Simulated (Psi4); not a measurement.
# BCl3 (boron trichloride): DSD-PBEP86/6-311+G(d,p) (density fitting for correlation)

Aim: the vertical ionisation energy of BCl3 (boron trichloride) at DSD-PBEP86/6-311+G** (density fitting for correlation), from 2 runs. 

Program for the calculation: Psi4 1.11.

1 further run of the same task is left out (it didn't finish).

### 1 Starting point

BCl3 has 4 atoms, charge 0, and is taken as a singlet. SMILES: `ClB(Cl)Cl`. The coordinates come from a PBE0-D4/def2-TZVP relaxation.

Bond lengths: Cl1–B2 1.737 Å, B2–Cl3 1.737 Å, B2–Cl4 1.737 Å. Angles: Cl1–B2–Cl3 120.0°, Cl1–B2–Cl4 120.0°, Cl3–B2–Cl4 120.0°.

### 2 A single-point energy at DSD-PBEP86/6-311+G(d,p) (density fitting for correlation)

The input, job.json:

```json
{
 "schema_name": "qcschema_input",
 "schema_version": 1,
 "molecule": {
  "schema_name": "qcschema_molecule",
  "schema_version": 2,
  "symbols": ["Cl", "B", "Cl", "Cl"],
  "geometry": [-0.48739816, 0.97593016, 3.0960139, 0.0, 0.0, -1.89e-05, 1.78014091, -2.68919366, -0.61227126, -1.29276164, 1.7132446, -2.48370484],
  "molecular_charge": 0,
  "molecular_multiplicity": 1,
  "fix_symmetry": "c1",
  "fix_com": true,
  "fix_orientation": true
 },
 "driver": "energy",
 "model": {
  "method": "dsd-pbep86",
  "basis": "6-311+G**"
 },
 "keywords": {
  "puream": true,
  "e_convergence": 1e-09,
  "d_convergence": 1e-08,
  "scf_type": "pk",
  "dft_radial_points": 99,
  "dft_spherical_points": 590,
  "num_frozen_docc": 16
 }
}
```

Launch:

```console
$ psi4 --qcschema job.json -n 1 --memory 2200MB
```

stdout (excerpt; [...] marks lines left out):

```text
[...]
  Running in c1 symmetry.
[...]
  Nuclear repulsion =  230.173161837595160
[...]
  Multiplicity = 1
[...]
  Nalpha       = 28
  Nbeta        = 28
[...]
    Number of basis functions: 112
[...]
   @RKS iter   1: -1404.24232159624239   -1.22030e-01   2.32575e-03 DIIS/ADIIS
[...]
   @RKS iter   9: -1404.26862621665350   -9.09495e-12   2.60673e-09 DIIS
[...]
    Orbital Energies [Eh]
    ---------------------
    Doubly Occupied:
       1A   -103.713219     2A   -103.713216     3A   -103.713215
       4A    -10.213536     5A    -10.213534     6A    -10.213503
       7A     -7.779666     8A     -7.779662     9A     -7.779661
      10A     -7.776197    11A     -7.776193    12A     -7.776192
      13A     -7.775269    14A     -7.775265    15A     -7.775264
      16A     -7.470031    17A     -1.095272    18A     -1.036553
      19A     -1.036547    20A     -0.656489    21A     -0.569781
      22A     -0.569779    23A     -0.516729    24A     -0.453974
      25A     -0.453971    26A     -0.444960    27A     -0.444957
      28A     -0.417996
[...]
  @RKS Final Energy: -1404.26862621665350
   => Energetics <=
    Nuclear Repulsion Energy =            230.1731618375951598
    One-Electron Energy =               -2397.1458197687356915
    Two-Electron Energy =                 787.8899597075080692
    DFT Exchange-Correlation Energy =     -25.1859279930211173
    Empirical Dispersion Energy =           0.0000000000000000
    VV10 Nonlocal Energy =                  0.0000000000000000
    Total Energy =                      -1404.2686262166535016
[...]
 Multipole Moments:
 ------------------------------------------------------------------------------------
     Multipole            Electronic (a.u.)      Nuclear  (a.u.)        Total (a.u.)
 ------------------------------------------------------------------------------------
 L = 1.  Multiply by 2.5417464519 to convert [e a0] to [Debye]
 Dipole X            :          0.0002990           -0.0003211           -0.0000221
 Dipole Y            :          0.0003565           -0.0003213            0.0000352
 Dipole Z            :         -0.0005961            0.0005481           -0.0000480
 Magnitude           :                                                    0.0000635
[...]
```

The result, in JSON:

```text
{
 "driver": "energy",
 "model": {
  "method": "dsd-pbep86",
  "basis": "6-311+G**"
 },
 "success": true,
 "return_result": -1404.532673390757,
 "properties": {
  "calcinfo_nbasis": 112,
  "calcinfo_nmo": 112,
  "calcinfo_nalpha": 28,
  "calcinfo_nbeta": 28,
  "calcinfo_natom": 4,
  "nuclear_repulsion_energy": 230.17316183759516,
  "return_energy": -1404.532673390757,
  "scf_one_electron_energy": -2397.1458197687357,
  "scf_two_electron_energy": 787.8899597075081,
  "scf_xc_energy": -25.185927993021117,
  "scf_dipole_moment": [-2.214140524969821e-05, 3.5167541112546274e-05, -4.800397968729442e-05],
  "scf_total_energy": -1404.2686262166535,
  "scf_iterations": 9
 }
}
```

Run time: 15 s. Hardware: 1 thread of Intel Xeon Platinum 8259CL at 2.50GHz (Skylake/Cascade Lake), shared host; peak memory 0.77 GiB.

### 3 The doublet cation at the same level

The input, bcl3.inp:

```
memory 2200 mb

molecule molecule1 {
  1 2
  Cl    -0.48739816     0.97593016     3.09601390
  B      0.00000000     0.00000000    -0.00001890
  Cl     1.78014091    -2.68919366    -0.61227126
  Cl    -1.29276164     1.71324460    -2.48370484
  units au
  symmetry c1
  no_reorient
  no_com
}

set globals {
  basis 6-311+G**
  reference uks
  puream true
  e_convergence 1e-09
  d_convergence 1e-08
  scf_type pk
  dft_radial_points 99
  dft_spherical_points 590
  num_frozen_docc 16
  maxiter 100
}

energy("dsd-pbep86")
```

Launch:

```console
$ psi4 -i bcl3.inp -o bcl3.out -n 1
```

bcl3.out (excerpt; [...] marks lines left out):

```text
[...]
  Running in c1 symmetry.
[...]
  Nuclear repulsion =  230.173161837595160
[...]
  Multiplicity = 2
[...]
  Nalpha       = 28
  Nbeta        = 27
[...]
    Number of basis functions: 112
[...]
   @UKS iter   1: -1403.81512493592641    3.05167e-01   1.69696e-03 ADIIS/DIIS
[...]
   @UKS iter  16: -1403.83562880524687    1.82808e-10   3.63861e-09 DIIS
[...]
   @S^2 Observed:                7.649168442E-01
[...]
    Orbital Energies [Eh]
    ---------------------
    Alpha Occupied:
       1A   -103.983572     2A   -103.983529     3A   -103.983477
       4A    -10.480418     5A    -10.480373     6A    -10.480318
       7A     -8.050294     8A     -8.050247     9A     -8.050191
      10A     -8.044191    11A     -8.044149    12A     -8.044100
      13A     -8.040552    14A     -8.040510    15A     -8.040462
      16A     -7.705828    17A     -1.350546    18A     -1.295744
      19A     -1.295691    20A     -0.898174    21A     -0.816659
      22A     -0.816653    23A     -0.753384    24A     -0.715117
      25A     -0.715096    26A     -0.689949    27A     -0.686757
      28A     -0.686711
    Alpha Virtual:
[...]
  @UKS Final Energy: -1403.83562880524687
   => Energetics <=
    Nuclear Repulsion Energy =            230.1731618375951598
    One-Electron Energy =               -2382.9262833475440857
    Two-Electron Energy =                 773.9912824488188789
    DFT Exchange-Correlation Energy =     -25.0737897441167412
    Empirical Dispersion Energy =           0.0000000000000000
    VV10 Nonlocal Energy =                  0.0000000000000000
    Total Energy =                      -1403.8356288052468699
[...]
 Multipole Moments:
 ------------------------------------------------------------------------------------
     Multipole            Electronic (a.u.)      Nuclear  (a.u.)        Total (a.u.)
 ------------------------------------------------------------------------------------
 L = 1.  Multiply by 2.5417464519 to convert [e a0] to [Debye]
 Dipole X            :          0.0002288           -0.0003211           -0.0000923
 Dipole Y            :          0.0003894           -0.0003213            0.0000681
 Dipole Z            :         -0.0012756            0.0005481           -0.0007275
 Magnitude           :                                                    0.0007364
[...]
```

Run time: 28 s. Hardware: 1 thread of Intel Xeon Platinum 8259CL at 2.50GHz (Skylake/Cascade Lake), shared host; peak memory 0.77 GiB.

### 4 Outcome

Level: DSD-PBEP86/6-311+G** (density fitting for correlation), 16 core orbitals frozen.

| quantity | value |
| --- | --- |
| singlet BCl3: total energy | -1404.53267 Eh |
| singlet BCl3: HOMO energy (SCF part's orbitals) | -11.37 eV |
| singlet BCl3: LUMO energy (SCF part's orbitals) | 0.48 eV |
| singlet BCl3: HOMO–LUMO gap (SCF part's orbitals) | 11.85 eV |
| doublet cation: total energy | -1404.10813 Eh |
| doublet cation: HOMO energy (SCF part's orbitals) (highest over α and β) | -17.04 eV |
| doublet cation: LUMO energy (SCF part's orbitals) (lowest over α and β) | -12.21 eV |
| doublet cation: ⟨S²⟩ | 0.765 |
| vertical ionisation energy (to the doublet cation) | 11.552 eV |

The vertical ionisation energy comes to 11.55 eV (266 kcal/mol). The negative HOMO energy of the first species, 11.37 eV, lies 0.18 eV below that difference.
